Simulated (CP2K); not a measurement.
# CH7F2NSi2 (SMILES C[SiH2]N[SiH](F)F): a chain of runs

Aim: a structure relaxation (GFN0-xTB), then a short trajectory (GFN0-xTB) of CH7F2NSi2. 

The calculation is run with CP2K 2026.2.

## (1) Starting point

CH7F2NSi2 has 13 atoms, charge 0, and is taken as a singlet. SMILES: `C[SiH2]N[SiH](F)F`. Geometry: a rough force-field guess. This is one conformer, not always the lowest. The run starts from this shape.

Bond lengths: C1–Si2 1.833 Å, Si2–N3 1.695 Å, N3–Si4 1.675 Å, Si4–F5 1.624 Å, Si4–F6 1.611 Å, C1–H7 1.089 Å, C1–H8 1.100 Å, C1–H9 1.151 Å, Si2–H10 1.539 Å, Si2–H11 1.463 Å, N3–H12 1.048 Å, Si4–H13 1.478 Å. Some angles: C1–Si2–N3 114.6°, Si2–N3–Si4 111.2°, N3–Si4–F5 106.0°, N3–Si4–F6 107.3°, F5–Si4–F6 107.3°, C1–Si2–H10 110.6°, C1–Si2–H11 109.6°, N3–Si2–H10 109.7°, N3–Si2–H11 106.1°, Si2–C1–H7 111.4°.

## (2) A structure relaxation at GFN0-xTB (run 1)

Contents of qs.inp:

```
&GLOBAL
 PROJECT qs
 RUN_TYPE GEO_OPT
 PRINT_LEVEL LOW
&END GLOBAL

&FORCE_EVAL
 METHOD QUICKSTEP
 &DFT
  &QS
   METHOD XTB
   EPS_DEFAULT 1.0E-10
   &XTB
    GFN_TYPE 0
    CHECK_ATOMIC_CHARGES F
   &END XTB
  &END QS
  &POISSON
   PERIODIC NONE
   POISSON_SOLVER ANALYTIC
  &END POISSON
  &SCF
   SCF_GUESS ATOMIC
   EPS_SCF 1.0E-07
   MAX_SCF 150
   ADDED_MOS 4
   &DIAGONALIZATION
    ALGORITHM STANDARD
   &END DIAGONALIZATION
   &MIXING
    METHOD DIRECT_P_MIXING
    ALPHA 0.4
   &END MIXING
   &SMEAR ON
    METHOD FERMI_DIRAC
    ELECTRONIC_TEMPERATURE [K] 300
   &END SMEAR
  &END SCF
  &PRINT
   &MOMENTS
    PERIODIC F
    REFERENCE COM
    MAX_MOMENT 1
   &END MOMENTS
   &MULLIKEN OFF
   &END MULLIKEN
   &HIRSHFELD OFF
   &END HIRSHFELD
  &END PRINT
 &END DFT
 &SUBSYS
  &CELL
   ABC 16.4 16.4 17.3
   PERIODIC NONE
  &END CELL
  &COORD
   UNIT bohr
   C      0.2180744    -1.7736969    -2.9577993
   Si     1.9995192    -0.0992106    -0.5032341
   N      0.6190743    -0.1071475     2.3869131
   Si    -1.7876809     1.9449061     2.5112570
   F     -3.0199713     1.6314006     5.3040833
   F     -3.8716709     1.0215859     0.4945413
   H     -0.2144839    -3.7034853    -2.3888028
   H     -1.5828346    -0.8777778    -3.4795527
   H      1.4154049    -1.9473628    -4.7649444
   H      2.5479177     2.6369238    -1.3218634
   H      4.4712810    -1.2927616    -0.1736658
   H     -0.0096376    -1.9507643     2.7421816
   H     -1.0019328     4.5905227     2.0849348
  &END COORD
  &TOPOLOGY
   &CENTER_COORDINATES
   &END CENTER_COORDINATES
  &END TOPOLOGY
 &END SUBSYS
&END FORCE_EVAL

&MOTION
 &GEO_OPT
  OPTIMIZER BFGS
  MAX_ITER 100
  MAX_FORCE 4.5E-04
  RMS_FORCE 3.0E-04
 &END GEO_OPT
 &PRINT
  &TRAJECTORY
   &EACH
    GEO_OPT 1
   &END EACH
  &END TRAJECTORY
  &FORCES ON
   &EACH
    GEO_OPT 1
   &END EACH
  &END FORCES
  &RESTART OFF
  &END RESTART
  &RESTART_HISTORY OFF
  &END RESTART_HISTORY
 &END PRINT
&END MOTION
```

Started as:

```bash
$ OMP_NUM_THREADS=1 cp2k.psmp -i qs.inp > qs.out 2>&1
```

Output:

```text
CP2K| version string:                                       CP2K version 2026.2
[...]
 GLOBAL| Method name                                                        CP2K
[...]
 GLOBAL| Run type                                                        GEO_OPT
[...]
                             - Atoms:                                         13
[...]
                             - Spherical basis functions:                     48
[...]
 Number of electrons:                                                         38
[...]
 ENERGY| Total FORCE_EVAL ( QS ) energy [hartree]            -20.382034539565108
[...]
 OPT| Step number                                                              0
[...]
 OPT| Total energy [hartree]                                      -20.3820345396
[...]
 OPT| Step number                                                             62
[...]
 OPT| Total energy [hartree]                                      -20.3959310582
[...]
 OPT| Step number                                                             63
[...]
 OPT| Total energy [hartree]                                      -20.3959310790
[...]
 ***                    GEOMETRY OPTIMIZATION COMPLETED                      ***
[...]
  Fermi energy:                                                -0.26104258956110
[...]
 TB_DIPOLE| Moment [Debye]          1.34767887       0.91111267      -1.44670176
 TB_DIPOLE| Derivative [a.u.]       0.00000000       0.00000000       0.00000000
 ENERGY| Total FORCE_EVAL ( QS ) energy [hartree]            -20.395931079001233
[...]
```

Wall time 1.8 s (1 thread of Intel Xeon 6975P-C (Granite Rapids), shared host); peak memory 0.19 GiB.

Step by step:

```
step  energy from the first frame kept (eV)  largest force (eV/Å)
   1                                 0.0000                1.3872
   4                                -0.1304                0.1425
   7                                -0.1429                0.1479
  10                                -0.1512                0.1181
  13                                -0.1553                0.1011
  16                                -0.1574                0.0459
  19                                -0.1582                0.0314
  22                                -0.1584                0.0168
  25                                -0.1586                0.0251
  28                                -0.1588                0.0156
  31                                -0.1591                0.0348
  34                                -0.1593                0.0129
  37                                -0.1595                0.0390
  40                                -0.1602                0.0556
  43                                -0.1604                0.0324
  46                                -0.1605                0.0055
  49                                -0.1605                0.0050
  52                                -0.1605                0.0069
  55                                -0.1606                0.0112
  58                                -0.1606                0.0051
  61                                -0.1606                0.0050
  64                                -0.1606                0.0015
```

After the run. Bond lengths: C1–Si2 1.862 Å, Si2–N3 1.763 Å, N3–Si4 1.747 Å, Si4–F5 1.625 Å, Si4–F6 1.626 Å, C1–H7 1.091 Å, C1–H8 1.091 Å, C1–H9 1.090 Å, Si2–H10 1.439 Å, Si2–H11 1.440 Å, N3–H12 1.021 Å, Si4–H13 1.426 Å. Some angles: C1–Si2–N3 110.0°, Si2–N3–Si4 129.0°, N3–Si4–F5 106.0°, N3–Si4–F6 109.7°, F5–Si4–F6 104.0°, C1–Si2–H10 111.9°, C1–Si2–H11 111.3°, N3–Si2–H10 105.1°, N3–Si2–H11 106.0°, Si2–C1–H7 109.4°.

## (3) Molecular dynamics at GFN0-xTB (LANGEVIN dynamics) (run 2)

Contents of molecule.inp:

```
&GLOBAL
   PROJECT molecule
   RUN_TYPE MD
   PRINT_LEVEL LOW
   SEED 198
&END GLOBAL

&FORCE_EVAL
   METHOD QUICKSTEP
   &DFT
      &QS
         METHOD XTB
         EPS_DEFAULT 1.0E-10
         &XTB
            GFN_TYPE 0
            CHECK_ATOMIC_CHARGES F
         &END XTB
      &END QS
      &POISSON
         PERIODIC NONE
         POISSON_SOLVER ANALYTIC
      &END POISSON
      &SCF
         SCF_GUESS ATOMIC
         EPS_SCF 1.0E-07
         MAX_SCF 150
         ADDED_MOS 4
         &DIAGONALIZATION
            ALGORITHM STANDARD
         &END DIAGONALIZATION
         &MIXING
            METHOD DIRECT_P_MIXING
            ALPHA 0.4
         &END MIXING
         &SMEAR ON
            METHOD FERMI_DIRAC
            ELECTRONIC_TEMPERATURE [K] 300
         &END SMEAR
      &END SCF
      # extra output
      &PRINT
         &MOMENTS
            PERIODIC F
            REFERENCE COM
            MAX_MOMENT 1
         &END MOMENTS
         &MULLIKEN OFF
         &END MULLIKEN
         &HIRSHFELD OFF
         &END HIRSHFELD
      &END PRINT
   &END DFT
   # structure
   &SUBSYS
      # vacuum box
      &CELL
         ABC 16.8 16.5 17.7
         PERIODIC NONE
      &END CELL
      &COORD
         UNIT bohr
         C     15.7300746    13.0860057    12.7830259
         Si    17.3685182    14.8699374    15.3348403
         N     15.4412432    15.0091554    18.0486438
         Si    13.1273869    17.2281852    18.8403880
         F     12.4687437    16.7449331    21.8004702
         F     10.5083437    16.5570206    17.3788701
         H     15.2806618    11.1888246    13.4543284
         H     13.9734381    14.0485131    12.2933336
         H     16.9004557    12.9338450    11.0954098
         H     17.8032837    17.4629005    14.6398576
         H     19.6575170    13.6147133    16.1055745
         H     15.0863640    13.2757418    18.8176679
         H     13.9842417    19.7325429    18.3369140
      &END COORD
      &TOPOLOGY
         &CENTER_COORDINATES
         &END CENTER_COORDINATES
      &END TOPOLOGY
   &END SUBSYS
&END FORCE_EVAL

# ionic moves
&MOTION
   &MD
      ENSEMBLE LANGEVIN
      STEPS 50
      TIMESTEP 1
      TEMPERATURE 800
      &LANGEVIN
         GAMMA 0.01
      &END LANGEVIN
   &END MD
   # extra output
   &PRINT
      &TRAJECTORY
         &EACH
            MD 1
         &END EACH
      &END TRAJECTORY
      &FORCES ON
         &EACH
            MD 1
         &END EACH
      &END FORCES
      &RESTART OFF
      &END RESTART
      &RESTART_HISTORY OFF
      &END RESTART_HISTORY
   &END PRINT
&END MOTION
```

Started as:

```bash
$ OMP_NUM_THREADS=1 cp2k.psmp -i molecule.inp > molecule.out 2>&1
```

Output:

```text
CP2K| version string:                                       CP2K version 2026.2
[...]
 GLOBAL| Method name                                                        CP2K
[...]
 GLOBAL| Run type                                                             MD
[...]
                             - Atoms:                                         13
[...]
                             - Spherical basis functions:                     48
[...]
 Number of electrons:                                                         38
[...]
 ENERGY| Total FORCE_EVAL ( QS ) energy [hartree]            -20.395931079014414
[...]
 MD| Step number                                                               1
[...]
  Fermi energy:                                                -0.29541574314921
[...]
 TB_DIPOLE| Moment [Debye]         -1.76840413       4.42218225       0.51089116
 TB_DIPOLE| Derivative [a.u.]      -0.00040686       0.00058447       0.00068929
 EEQ| Molecular solver time[s]                                             0.000
[...]
 ENERGY| Total FORCE_EVAL ( QS ) energy [hartree]            -20.348281068588545
[...]
 MD| Temperature [K]                             695.085069           709.912584
[...]
```

It took 1.8 s on 1 thread of Intel Xeon 6975P-C (Granite Rapids), shared host; peak memory 0.19 GiB.

Steps, from the record of the run:

```
step  potential energy change (eV)  largest force (eV/Å)  temperature (K)
   0                        0.0000                0.0015              800
   3                        0.2307                1.8480              672
   6                        0.4335                1.6363              472
   9                        0.5873                2.0439              468
  12                        0.7574                2.0507              431
  15                        0.7851                2.0557              575
  18                        0.6952                2.2061              674
  21                        0.5109                1.6037              833
  24                        0.6992                2.6050              685
  27                        0.7802                1.6126              607
  30                        0.8127                2.5255              606
  33                        0.6708                2.4509              847
  36                        0.7042                3.0456              833
  39                        0.7373                2.2115              895
  42                        0.8030                3.5036              991
  45                        0.9516                2.5580              982
  48                        1.2958                2.6479              777
  50                        1.2966                2.8510              695
```

## (4) What came out

```
                                                  quantity          value
                  run 1, GFN0-xTB: total energy at the end   -20.39593 Eh
run 1, GFN0-xTB: dipole moment (from atomic charges alone)         2.18 D
                        run 1, GFN0-xTB: dispersion energy  -11.25 kJ/mol
       run 2, GFN0-xTB: potential energy of the last frame   -20.34828 Eh
```

The dipole (run 1, GFN0-xTB) comes from point charges on the atoms alone, without atomic dipoles, so it is partial. The optimisation (run 1, GFN0-xTB) took 63 steps and changed the energy by -0.378 eV. The run spans only 50 fs, so it is not equilibrated: the temperature averages 813 K over its second half, against 800 K at the start.
